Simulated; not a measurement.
# Ta4Al: a trial structure relaxed, part 2 of 2

Aim: relax a trial structure of Ta4Al and see where it ends.

DFT PBE, scalar-relativistic, plane waves, PAW. The steps go on from the part before.

**4. Final relaxation**

The end of the coarse run is made exact in the group found at a tolerance of 0.06 Å and reduced to its primitive cell.

input.yaml reads:

```yaml
crystal:
  lattice:
    - [-2.9659522373, 2.9659522373, 2.9659522373]
    - [2.9659522373, -2.9659522373, 2.9659522373]
    - [2.9659522373, 2.9659522373, -2.9659522373]
  atoms:
    - { symbol: Ta, position: [0.0, 0.0, 0.5] }
    - { symbol: Ta, position: [0.5, 0.0, 0.0] }
    - { symbol: Ta, position: [0.5, 0.5, 0.5] }
    - { symbol: Ta, position: [0.0, 0.5, 0.0] }
    - { symbol: Al, position: [0.0, 0.0, 0.0] }
basis:
  ecutwfc: 420
kpoints:
  mp_grid: { grid: [10, 10, 10] }
hamiltonian:
  xc: pbe
scf:
  occupations: { method: gaussian, width: 0.1 }
output:
  forces: true
  stress: true
  eigenvalues: true
  write_density: true
  write_potential: true
  elf: true
  volumetric_format: npy
relax:
  adjacent_minimum: "off"
  f_tol: 0.01
  max_steps: 80
  cell: { stress_tol: 0.05 }
```

Launch:

```console
$ dft run input.yaml --threads 1 --pin off --max-ram 2048MiB --backend cpu --events-out ev --progress --plain --runs-dir out
```

Standard output:

```text
Warning: RAYON_NUM_THREADS=1 ignored (pool sized by the plan → 1); use --threads N
Engine: dft, aarch64-unknown-linux-gnu
Pseudopotentials: kind: paw
Pseudopotential: Ta, paw, valence charge 13, recommended cutoff 420 eV (normal), Ta.paw
Pseudopotential: Al, paw, valence charge 3, recommended cutoff 420 eV (normal), Al.paw
Functional definition: PBE
  parameter kappa = 0.804
  parameter beta = 0.06672455060314922
  exchange = pbe_x(kappa = kappa, mu = beta*pi^2/3)
  correlation = pbe_c(beta = beta)
Crystal: 5 atoms, lattice volume = 104.364 Å³
Basis set: ecut = 420 eV, 2093 PW (Γ), exchange–correlation on 72×72×72 points (8 copies of the dense FFT grid, shifted against one another)
Bands: 33, of which v1, the nominal top of the filled ones, is band 28 counted from 1 (27 counted from 0)
Symmetry: 48 space group operations
Space group: Im-3m (ITA 229), of the structure as read, at distance tolerance 4.7e-5 Å
k-points: 47 of 1000
Non-local potential: Ta, projectors of the file, l = 0: 3, l = 1: 2, l = 2: 2, l = 3: 1
Non-local potential: Al, projectors of the file, l = 0: 2, l = 1: 2, l = 2: 1
PAW form: soft (Blöchl's): semilocal exchange-correlation on the pseudo side does not see the compensation charge
PAW one-centre angular grid: Ta, 590 points (default); XC on 64 Gauss nodes
PAW one-centre angular grid: Al, 110 points (default); XC on 64 Gauss nodes
Initial density: superposition of atomic densities (neutral atoms: chi_scale 0, normalization atom), corrected by the library's trained network
Initial wavefunctions: pseudopotential atomic-orbital guess
Functional: x = pbe(κ = 0.804, μ = 0.2195149727645171), c = pbe(β = 0.06672455060314922)
SCF iter   1: F=—  HF=-40261.159522 eV  |F-HF|=—  |Δ(HF+E_count)|=         —  Δρ=5.52e-3  dr2=6.38e-2  ethr=1.77e-3  ⟨swp⟩=5.9  Hψ=6388  notcnv=0
preconditioner: auto → Kerker (q_TF=auto, 2.452 Å⁻¹)  [metal: Δε(μ)=0.012 eV  Ē_g=3.632 eV  σ=0.100 eV  W_gap=0.07  n_scr=18 (ndim 8)  ℏωp=17.4 eV  f_vac=0.000  D(μ)=5.32/eV (n_scr^D=54)]
SCF iter   2: F=—  HF=-40261.149301 eV  |F-HF|=—  |Δ(HF+E_count)|=   1.02e-2  Δρ=3.16e-3  dr2=2.13e-2  ethr=1.16e-4  ⟨swp⟩=1.1  Hψ=1931  notcnv=0  defer=2
SCF iter   3: F=—  HF=-40261.143977 eV  |F-HF|=—  |Δ(HF+E_count)|=   5.32e-3  Δρ=4.46e-4  dr2=3.50e-4  ethr=3.87e-5  ⟨swp⟩=2.0  Hψ=1950  notcnv=0  defer=2
SCF iter   4: F=—  HF=-40261.143909 eV  |F-HF|=—  |Δ(HF+E_count)|=   6.80e-5  Δρ=1.24e-4  dr2=1.44e-5  ethr=6.36e-7  ⟨swp⟩=2.0  Hψ=2070  notcnv=0  defer=2
SCF iter   5: F=—  HF=-40261.143949 eV  |F-HF|=—  |Δ(HF+E_count)|=   4.03e-5  Δρ=2.32e-5  dr2=5.33e-7  ethr=2.62e-8  ⟨swp⟩=2.1  Hψ=1983  notcnv=0  defer=2
SCF iter   6: F=-40261.143950 eV  HF=-40261.143950 eV  |F-HF|=4.10e-9  |Δ(HF+E_count)|=   1.34e-7  Δρ=5.39e-6  dr2=3.74e-8  ethr=1.82e-10  ⟨swp⟩=12.7  Hψ=11030  notcnv=0
SCF 1 converged in 6 iterations: F = -40261.143950 eV  dr2 = 3.74e-8
relax step   1: F+E_penalty+E_count = -40261.14394955 eV  Δ(F+E_penalty+E_count) = +0.000e0 eV  max|allowed force component| = 8.993e-30 eV/Å  Δτ_max = 0.0000 Å  P = -0.139 GPa  Ω = 104.364 Å³  (6 SCF iters, dr2 threshold 1.00e-7 eV, accepted)
Crystal: 5 atoms, lattice volume = 104.116 Å³
Initial density: handed on by an earlier stage of this run
Initial wavefunctions: those handed on with the density
iter 1 solved again at ethr=4.73e-8 eV; its pass at ethr=3.10e-3 eV (dr2=2.60e-5 eV) is discarded
SCF iter   1: F=—  HF=-40261.143959 eV  |F-HF|=—  |Δ(HF+E_count)|=         —  Δρ=1.08e-4  dr2=2.58e-5  ethr=4.73e-8  ⟨swp⟩=3.2  Hψ=8426  notcnv=0
preconditioner: auto → Kerker (q_TF=auto, 2.453 Å⁻¹)  [metal: Δε(μ)=0.021 eV  Ē_g=3.641 eV  σ=0.100 eV  W_gap=0.12  n_scr=18 (ndim 8)  ℏωp=17.5 eV  f_vac=0.000  D(μ)=4.85/eV (n_scr^D=42)]
SCF iter   2: F=—  HF=-40261.143998 eV  |F-HF|=—  |Δ(HF+E_count)|=   3.92e-5  Δρ=6.34e-5  dr2=8.81e-6  ethr=4.70e-8  ⟨swp⟩=1.2  Hψ=1563  notcnv=0
SCF iter   3: F=—  HF=-40261.143996 eV  |F-HF|=—  |Δ(HF+E_count)|=   2.39e-6  Δρ=1.30e-5  dr2=3.85e-7  ethr=1.60e-8  ⟨swp⟩=2.0  Hψ=1994  notcnv=0
SCF iter   4: F=-40261.143996 eV  HF=-40261.143996 eV  |F-HF|=1.21e-9  |Δ(HF+E_count)|=   1.12e-7  Δρ=3.40e-6  dr2=1.13e-8  ethr=8.76e-11  ⟨swp⟩=9.5  Hψ=9729  notcnv=0
SCF 2 converged in 4 iterations: F = -40261.143996 eV  dr2 = 1.13e-8
relax step   2: F+E_penalty+E_count = -40261.14399586 eV  Δ(F+E_penalty+E_count) = -4.631e-5 eV  max|allowed force component| = 7.258e-30 eV/Å  Δτ_max = 0.0000 Å  P = +0.172 GPa  Ω = 104.116 Å³  energy of the carried Pulay correction = +7.130e-5 eV  (4 SCF iters, dr2 threshold 4.82e-8 eV, rejected (line search))
Crystal: 5 atoms, lattice volume = 104.253 Å³
iter 1 solved again at ethr=1.49e-8 eV; its pass at ethr=3.10e-3 eV (dr2=8.18e-6 eV) is discarded
SCF iter   1: F=—  HF=-40261.143985 eV  |F-HF|=—  |Δ(HF+E_count)|=         —  Δρ=6.12e-5  dr2=8.01e-6  ethr=1.49e-8  ⟨swp⟩=3.2  Hψ=8472  notcnv=0
preconditioner: auto → Kerker (q_TF=auto, 2.452 Å⁻¹)  [metal: Δε(μ)=0.021 eV  Ē_g=3.637 eV  σ=0.100 eV  W_gap=0.12  n_scr=18 (ndim 8)  ℏωp=17.4 eV  f_vac=0.000  D(μ)=4.86/eV (n_scr^D=42)]
SCF iter   2: F=—  HF=-40261.144030 eV  |F-HF|=—  |Δ(HF+E_count)|=   4.46e-5  Δρ=3.63e-5  dr2=2.87e-6  ethr=1.46e-8  ⟨swp⟩=1.0  Hψ=1554  notcnv=0
SCF iter   3: F=—  HF=-40261.144030 eV  |F-HF|=—  |Δ(HF+E_count)|=   4.15e-8  Δρ=6.85e-6  dr2=9.65e-8  ethr=5.22e-9  ⟨swp⟩=2.0  Hψ=2003  notcnv=0
SCF iter   4: F=—  HF=-40261.144030 eV  |F-HF|=—  |Δ(HF+E_count)|=   2.89e-8  Δρ=1.72e-6  dr2=2.62e-9  ethr=1.75e-10  ⟨swp⟩=2.0  Hψ=2031  notcnv=0
SCF iter   5: F=—  HF=-40261.144030 eV  |F-HF|=—  |Δ(HF+E_count)|=  6.62e-10  Δρ=4.86e-7  dr2=3.40e-10  ethr=4.77e-12  ⟨swp⟩=2.0  Hψ=2052  notcnv=0
SCF iter   6: F=-40261.144030 eV  HF=-40261.144030 eV  |F-HF|=2.18e-11  |Δ(HF+E_count)|=  1.46e-11  Δρ=8.56e-8  dr2=6.11e-12  ethr=1.00e-12  ⟨swp⟩=6.5  Hψ=7269  notcnv=0
SCF 3 converged in 6 iterations: F = -40261.144030 eV  dr2 = 6.11e-12
relax step   3: F+E_penalty+E_count = -40261.14402975 eV  Δ(F+E_penalty+E_count) = -8.020e-5 eV  max|allowed force component| = 4.912e-29 eV/Å  Δτ_max = 0.0000 Å  P = -0.000 GPa  Ω = 104.253 Å³  energy of the carried Pulay correction = +3.188e-5 eV  (6 SCF iters, accepted)
Initial wavefunctions: pseudopotential atomic-orbital guess (no wavefunctions were taken with the density)
iter 1 solved again at ethr=6.47e-8 eV; its pass at ethr=3.10e-3 eV (dr2=3.56e-5 eV) is discarded
SCF iter   1: F=—  HF=-40261.143964 eV  |F-HF|=—  |Δ(HF+E_count)|=         —  Δρ=1.51e-6  dr2=2.23e-9  ethr=6.47e-8  ⟨swp⟩=4.1  Hψ=10960  notcnv=0
eigensolver tolerance schedule: the retry pair's looser diagonalisation over-reported the residual by 15932.15 of it (diagonalisation noise at 0.50 of the residual, at the tolerance the schedule requests for it); recorded, not acted on — ethr = c·dr2/N_el stays at c = 1.0e-1
preconditioner: auto → Kerker (q_TF=auto, 2.452 Å⁻¹)  [metal: Δε(μ)=0.021 eV  Ē_g=3.637 eV  σ=0.100 eV  W_gap=0.12  n_scr=18 (ndim 8)  ℏωp=17.4 eV  f_vac=0.000  D(μ)=4.85/eV (n_scr^D=42)]
SCF iter   2: F=—  HF=-40261.144011 eV  |F-HF|=—  |Δ(HF+E_count)|=   4.77e-5  Δρ=5.84e-7  dr2=3.57e-10  ethr=4.06e-12  ⟨swp⟩=3.6  Hψ=4134  notcnv=0
SCF iter   3: F=—  HF=-40261.144011 eV  |F-HF|=—  |Δ(HF+E_count)|=  4.37e-11  Δρ=4.13e-7  dr2=1.61e-10  ethr=1.00e-12  ⟨swp⟩=1.0  Hψ=1552  notcnv=0
SCF iter   4: F=-40261.144011 eV  HF=-40261.144011 eV  |F-HF|=0.00e0  |Δ(HF+E_count)|=  1.46e-11  Δρ=7.13e-8  dr2=5.14e-12  ethr=1.00e-12  ⟨swp⟩=5.9  Hψ=7380  notcnv=0
SCF 4 converged in 4 iterations: F = -40261.144011 eV  dr2 = 5.14e-12
relax step   4: F+E_penalty+E_count = -40261.14401127 eV  Δ(F+E_penalty+E_count) = +1.848e-5 eV  max|allowed force component| = 5.259e-29 eV/Å  Δτ_max = 0.0000 Å  P = -0.001 GPa  Ω = 104.253 Å³  stress off target by 7.68e-4 GPa  SCF on the basis re-selected at this cell (its energy is not comparable with the rows above)  (4 SCF iters)
basis re-selected at this cell: Δ(F+E_penalty+E_count) = +1.848e-5 eV, ΔP = -0.000 GPa vs the last step (what re-selecting the basis moved, of the pressure what is left beyond the Pulay correction that the steps carried, after the strain that the cell walked since its last selection, with what the two solves' SCF thresholds leave and, on support functions, any second-order correction that the steps lacked; it is no measure of the basis error at this ecutwfc). This SCF's stress stands 7.68e-4 GPa from its target on what of the cell is left free (relax.cell.stress_tol is 5.00e-2 GPa) and its largest allowed force component is 5.26e-29 eV/Å (relax.f_tol is 1.00e-2 eV/Å): within both
SCF converged after 4 iterations
Free energy (F): -40261.144011 eV
Harris-Foulkes:  -40261.144011 eV  (|F-HF|=0.00e0)
Internal energy: -40261.119753 eV  (E = F + TS)
E sigma→0 (E₀):  -40261.131882 eV
Entropy (-TS):   -0.024258 eV (-4.852 meV/atom)
Fermi energy:    13.736084 eV
--- Per-component energies (eV) ---
  E_band       = -667.613055
  E_kinetic    = 1477.934072
  E_local      = -3073.906212  (includes V_loc(G=0)·N_el)
  E_nonlocal   = 71.278728
  E_hartree    = 1074.431162
  E_xc         = -908.240379
  E_vxc        = -837.881557  (∫ρ·V_xc dr)
  E_paw        = -34053.341895  (= ΣΔE_a)
  E_vpaw       = -453.900992  (= ΣTr[D̂ρ^β])
  E_aug_tail   = 0.000603  (compensation charges beyond the density's cutoff)
  E_ewald      = -4849.275831
  E_smearing   = -0.024258  (= −TS)
  E_closure    = 0.000000  (closes the sum)
  Σ components = -40261.144011   (vs F -40261.144011, Δ=0.00e0)
--- Forces (eV/Å), atoms counted from 1 ---
  atom   1  Ta     0.00000000     0.00000000    -0.00000000
  atom   2  Ta     0.00000000    -0.00000000    -0.00000000
  atom   3  Ta     0.00000000     0.00000000     0.00000000
  atom   4  Ta     0.00000000    -0.00000000     0.00000000
  atom   5  Al    -0.00000000     0.00000000    -0.00000000
  max |Σ_I F_I| component: 2.24e-28 eV/Å
--- Stress (GPa, compression-positive) ---
       -0.000768       0.000000      -0.000000
        0.000000      -0.000768      -0.000000
        0.000000       0.000000      -0.000768
  P = ⅓ Tr σ = -0.0008 GPa (-0.008 kbar)
--- Band table (eV; the first three rows and the last of 47) ---
  k-point 0: bands = ["-54.1217", "-54.0581", "-54.0581", "-54.0581", "-20.9024", "-20.9024", "-20.9024", "-20.8229", "-20.8229", "-20.8229", "-20.3469", "-20.3469", "-20.3469", "-20.2968", "-20.2268", "-20.2268", "5.0400", "9.2617", "10.4259", "10.4259", "11.4730", "11.4730", "11.7110", "11.7110", "11.7110", "14.1594", "14.1594", "14.1594", "15.2298", "15.2298", "15.2298", "16.0893", "16.0893"]
  k-point 1: bands = ["-54.1202", "-54.0597", "-54.0581", "-54.0581", "-20.8979", "-20.8970", "-20.8873", "-20.8174", "-20.8167", "-20.8084", "-20.3612", "-20.3597", "-20.3444", "-20.3087", "-20.2415", "-20.2327", "5.1492", "9.3402", "10.4810", "10.4973", "11.5210", "11.5440", "11.5524", "11.6532", "11.7964", "13.9101", "13.9226", "14.0498", "15.1279", "15.3755", "15.4962", "15.9537", "15.9772"]
  k-point 2: bands = ["-54.1156", "-54.0641", "-54.0582", "-54.0582", "-20.8884", "-20.8859", "-20.8433", "-20.7971", "-20.7937", "-20.7664", "-20.4020", "-20.3968", "-20.3470", "-20.3371", "-20.2841", "-20.2462", "5.4659", "9.5332", "10.6088", "10.6380", "11.2021", "11.4578", "11.6841", "11.7870", "12.0427", "13.4918", "13.7179", "13.7679", "14.7987", "15.3468", "15.5094", "15.7314", "15.8852"]
  k-point 46: bands = ["-54.0896", "-54.0896", "-54.0896", "-54.0270", "-21.0236", "-20.8937", "-20.8937", "-20.7962", "-20.7962", "-20.7962", "-20.3218", "-20.3218", "-20.3218", "-20.2739", "-20.2739", "-20.2739", "8.6536", "8.6536", "8.6536", "9.1623", "11.5130", "11.5130", "11.5130", "12.2071", "12.2071", "12.2071", "13.1094", "13.1094", "14.8163", "14.8163", "14.8163", "15.5344", "15.5344"]
--- Relaxed structure (3 steps of the walk, 2 accepted, 1 SCFs on fresh bases) ---
  F+E_penalty+E_count = -40261.14401127 eV   max|allowed force component| = 5.259e-29 eV/Å   (the final SCF, on the basis selected at the relaxed cell)
  cell:  # Å, volume = 104.2534 Å³
    - [-2.964900166056941, 2.964900166056941, 2.964900166056941]
    - [2.964900166056941, -2.964900166056941, 2.964900166056941]
    - [2.964900166056941, 2.964900166056941, -2.964900166056941]
  atoms:
    - { symbol: Ta, position: [0.0, 0.0, 0.49999999999999994] }
    - { symbol: Ta, position: [0.49999999999999994, 0.0, 0.0] }
    - { symbol: Ta, position: [0.49999999999999994, 0.49999999999999994, 0.49999999999999994] }
    - { symbol: Ta, position: [0.0, 0.49999999999999994, 0.0] }
    - { symbol: Al, position: [4.344739415175243e-49, -4.5715886412773126e-48, -4.4677762835695856e-48] }
```

Run time: 37 s. Hardware: 1 thread of Arm Neoverse V2, shared host; peak memory 0.43 GiB.

The steps of the relaxation:

| step | E - E(step 1) (eV/cell) | largest force component (eV/Å) | pressure (GPa) | volume (Å³) |
| --- | --- | --- | --- | --- |
| 1 | 0.0000 | 0.0000 | -0.14 | 104.36 |
| 2 | 0.0000 | 0.0000 | 0.17 | 104.12 |
| 3 | -0.0001 | 0.0000 | 0.00 | 104.25 |
| 4 | -0.0001 | 0.0000 | 0.00 | 104.25 |

Step 1 is the start. Step 4 repeats the geometry before it on a plane-wave basis chosen anew for that cell, so its energy need not be comparable with the rows above. Step 2 was tried and not accepted.

Lengths and angles in the start's conventional setting:

|  | before | after | change |
| --- | --- | --- | --- |
| a (Å) | 5.932 | 5.930 | 0.0 % |
| b (Å) | 5.932 | 5.930 | 0.0 % |
| c (Å) | 5.932 | 5.930 | 0.0 % |
| volume (Å³/atom) | 20.87 | 20.85 | -0.1 % |
| shortest distance (Å) | 2.569 | 2.568 | 0.0 % |
| space group (0.01 Å) | Im-3m | Im-3m | same |

The run keeps the 48 symmetry operations of the start, so it could not have lowered the symmetry.

The maps below are laid out on this run's own conventional cell (a, b, c = 5.930, 5.930, 5.930 Å).

Density in a lattice plane of the grid's cell (edges 5.93 and 5.93 Å, at 0.250 of the third edge), which holds Ta.

Ten even steps from '0' (0.12 e/Å³) to '9' (4.46 e/Å³):
```
000000000000000000000000
000011210000000001211000
000136763100000136763100
001379997310001379997310
001499899410001499899410
001379997310001379997310
000136763100000136763100
000001211000000011210000
000000000000000000000000
000000000000000000000000
000000000000000000000000
000001211000000011210000
000136763100000136763100
001379997310001379997310
001499899410001499899410
001379997310001379997310
000136763100000136763100
000011210000000001211000
000000000000000000000000
000000000000000000000000
```
Columns run along the first of these edges and rows up along the second, over one cell in 24 and 20 even steps from the bottom left corner. Atoms in the plane (fractional): Ta at (0.25, 0.75), Ta at (0.75, 0.25), Ta at (0.25, 0.25), Ta at (0.75, 0.75).

ELF in the same plane.

Ten even steps from '0' (0.09) to '9' (0.74):
```
775433433345654333433457
652125652124541125652125
642379997423532479997324
643797579844644897579734
645993039954645993039954
644897579734643797579844
532479997324642379997423
542125652125652125652114
654333433457775433433345
665556666678887666665556
654333433457775433433345
541125652125652125652124
532479997324642379997423
644897579734643797579844
645993039954645993039954
643797579844644897579734
642379997423532479997324
652125652114542125652125
775433433345654333433457
887666665556665556666678
```
Columns run along the first of these edges and rows up along the second, over one cell in 24 and 20 even steps from the bottom left corner. Atoms in the plane (fractional): Ta at (0.25, 0.75), Ta at (0.75, 0.25), Ta at (0.25, 0.25), Ta at (0.75, 0.75).

Both are smooth fields of the valence electrons: close to the nuclei they are not physical.

The highest ELF values outside the cores: 0.70 beside Al, off the lines to its neighbours, 1.2 Å from Al; 0.53 between the atoms, 2.1 Å from Ta.

**5. The same system, input altered**

Edit input.yaml of step 4 so:

```diff
@@ -12,3 +12,3 @@
 basis:
-  ecutwfc: 420
+  ecutwfc: "400 K"
 kpoints:
@@ -19,10 +19,7 @@
   occupations: { method: gaussian, width: 0.1 }
+  max_iter: 100
 output:
   forces: true
+  eigenvalues: true
   stress: true
-  eigenvalues: true
-  write_density: true
-  write_potential: true
-  elf: true
-  volumetric_format: npy
 relax:
```

Launch:

```console
$ dft run input.yaml --threads 1 --pin off --max-ram 2048MiB --backend cpu --events-out ev --progress --plain --runs-dir out
```

Standard output:

```text
Error: inconsistent input (basis.ecutwfc, kpoints): the smallest per-k basis holds n_pw = 0 plane waves (k-point 1, counted from 0 among those solved) but the deck needs at least 29 band(s) per channel, and no run solves more bands than the smallest per-k basis has plane waves; raise basis.ecutwfc until the smallest per-k basis, which caps the automatic band count, holds at least 29 plane waves
```

It took 0.06 s on 1 thread of Arm Neoverse V2, shared host; peak memory 0.072 GiB.

**6. What went wrong**

The run ended at the input check. Its message: «inconsistent input (basis.ecutwfc, kpoints): the smallest per-k basis holds n_pw = 0 plane waves (k-point 1, counted from 0 among those solved) but the deck needs at least 29 band(s) per channel ...»

In the input, basis.ecutwfc is 400 K. The trouble is the unit typed with the number. At this value the smallest basis holds 0 plane waves, fewer than the 29 bands to be solved.

Remedy: set basis.ecutwfc to 420.

**7. Results**

What follows sums up all 2 parts. Changes of volume or cell count from the first structure of part 1.

| quantity | value |
| --- | --- |
| symmetry at the end (tolerance 0.05 Å) | space group Im-3m (No. 229) |
| conventional cell | a = 5.930 Å, b = 5.930 Å, c = 5.930 Å, α = 90.00°, β = 90.00°, γ = 90.00° |
| volume | 20.85 Å³/atom |
| energy over the elements | +1.07 eV/atom |
| gap on the mesh | none (metal) |

In words: The space group Im-3m (No. 229) is kept, and the volume per atom grows by 31.7 % from the first guess. With a positive formation energy it can't be a ground state. No finished test with a distortion of lower symmetry is shown, so the end may be a saddle point. Spin-orbit coupling is left out for Ta.
